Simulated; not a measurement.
**Cl₂HISn with the probe Li+: a probe moved round a molecule**

A grid of calculations on Cl₂HISn (SMILES [Cl][SnH]([Cl])[I]) with the probe Li+, to see where the energy is lowest and how it rises around there.

The runs use an electronic-structure code; RKS PBE-D4/def2-SVP.

## Step 1: The system as given

SMILES `[Cl][SnH]([Cl])[I]`, 5 atoms, charge 0, spin multiplicity 1.

Atoms are counted from 1 here; the program's logs count them from 0.

Bond lengths: Cl1–Sn2 2.358 Å, Sn2–Cl3 2.359 Å, Sn2–I4 2.694 Å, Sn2–H5 1.721 Å. Angles: Cl1–Sn2–Cl3 107.0°, Cl1–Sn2–I4 108.8°, Cl1–Sn2–H5 109.4°, Cl3–Sn2–I4 108.7°, Cl3–Sn2–H5 109.5°, I4–Sn2–H5 113.3°.

As a file:

```xyz
5

Cl    0.0215   -1.3044    1.9197
Sn    0.1714   -0.0671   -0.0826
Cl    0.5005    2.1884    0.5239
I    -2.1657   -0.2722   -1.4058
H     1.5220   -0.6184   -0.9965
```

This geometry comes from a loose relaxation at PBE in a small basis, which is not shown.

## Step 4: The grid

The probe is moved over a plane parallel to the molecule's main plane, 1.93 Å above it (x and y are the axes of that plane, centred on the molecule).

The axes are (1) x of the probe's Li atom: 13 values from −3.78 Å; (2) y of the probe's Li atom: 11 values from −3.15 Å.

Nothing else is relaxed (molecule and probe rigid). Energies count from molecule and probe far apart, each relaxed in its own basis (no counterpoise correction). Points are written as (first, second).

The probe Li+ moves over a plane: parallel to the molecule's main plane, 1.93 Å above it. The molecule is turned into the frame of its main axes, as the inputs below show.

(The set-up runs are not shown.)

## Step 5: Point (3.15 Å, 1.89 Å)

Contents of input.yaml:

```yaml
crystal:
  periodic: [false, false, false]
  atoms:
    - { symbol: Cl, position_ang: [1.185326, -1.894662, 0.228651] }
    - { symbol: Sn, position_ang: [0.092462, -1.4e-05, -0.652836] }
    - { symbol: Cl, position_ang: [1.184697, 1.894998, 0.228639] }
    - { symbol: I, position_ang: [-2.462484, -0.000322, 0.195547] }
    - { symbol: H, position_ang: [0.230192, -4.0e-05, -2.369735] }
    - { symbol: Li, position_ang: [3.15, 1.89, 1.93] }
total_charge: 1
basis:
  gaussian: { orbitals: def2-SVP }
hamiltonian:
  xc: pbe
  dispersion: d4
output:
  forces: true
```

Launch:

```
> dft run input.yaml --threads 1 --pin off --max-ram 2560MiB --backend cpu --events-out ev --progress --plain --runs-dir out
```

Further runs follow: all other points of the grid.

Q: Predict the outcome of this session. Wanted: lowest point; charge on the probe.

The runs gave:

```
                                            quantity                                                                            value
                                        lowest point                              (1.89 Å, 0.00 Å) [nearest 2 Cl at 2.64 Å], −1.31 eV
highest computed point (blank points may lie higher)                                      (−3.78 Å, 0.00 Å), 1.19 eV above the lowest
                             charge on the probe (e)  0.60 at (0.00 Å, 0.00 Å) to 0.92 at (3.78 Å, −3.15 Å); 0.69 at the lowest point
                             time for the whole task                                                  11 min on 1 thread, shared host
```

The lowest computed point is at (1.89 Å, 0.00 Å) [nearest 2 Cl at 2.64 Å], −1.31 eV from molecule and probe far apart, each relaxed in its own basis (no counterpoise correction). The grid is coarse, so the true minimum lies between grid points and may sit elsewhere than the lowest one. There is a further well near (−0.63 Å, 1.89 Å) [nearest 1 Cl at 2.49 Å] (0.09 eV above the lowest at that grid point). The highest computed point, (−3.78 Å, 0.00 Å) [nearest 1 I at 2.18 Å], lies 1.19 eV above the lowest. Near the minimum the curvatures are about 0.089 and 0.68 eV/Å² along the soft and the stiff direction. Between some neighbouring points the energy changes steeply; a change of electronic state there was not ruled out. Without a counterpoise correction the wells come out somewhat too deep.

Hardware used for the timed run behind this: one thread of Arm Neoverse V1. The machine was shared, and the program was a development build.
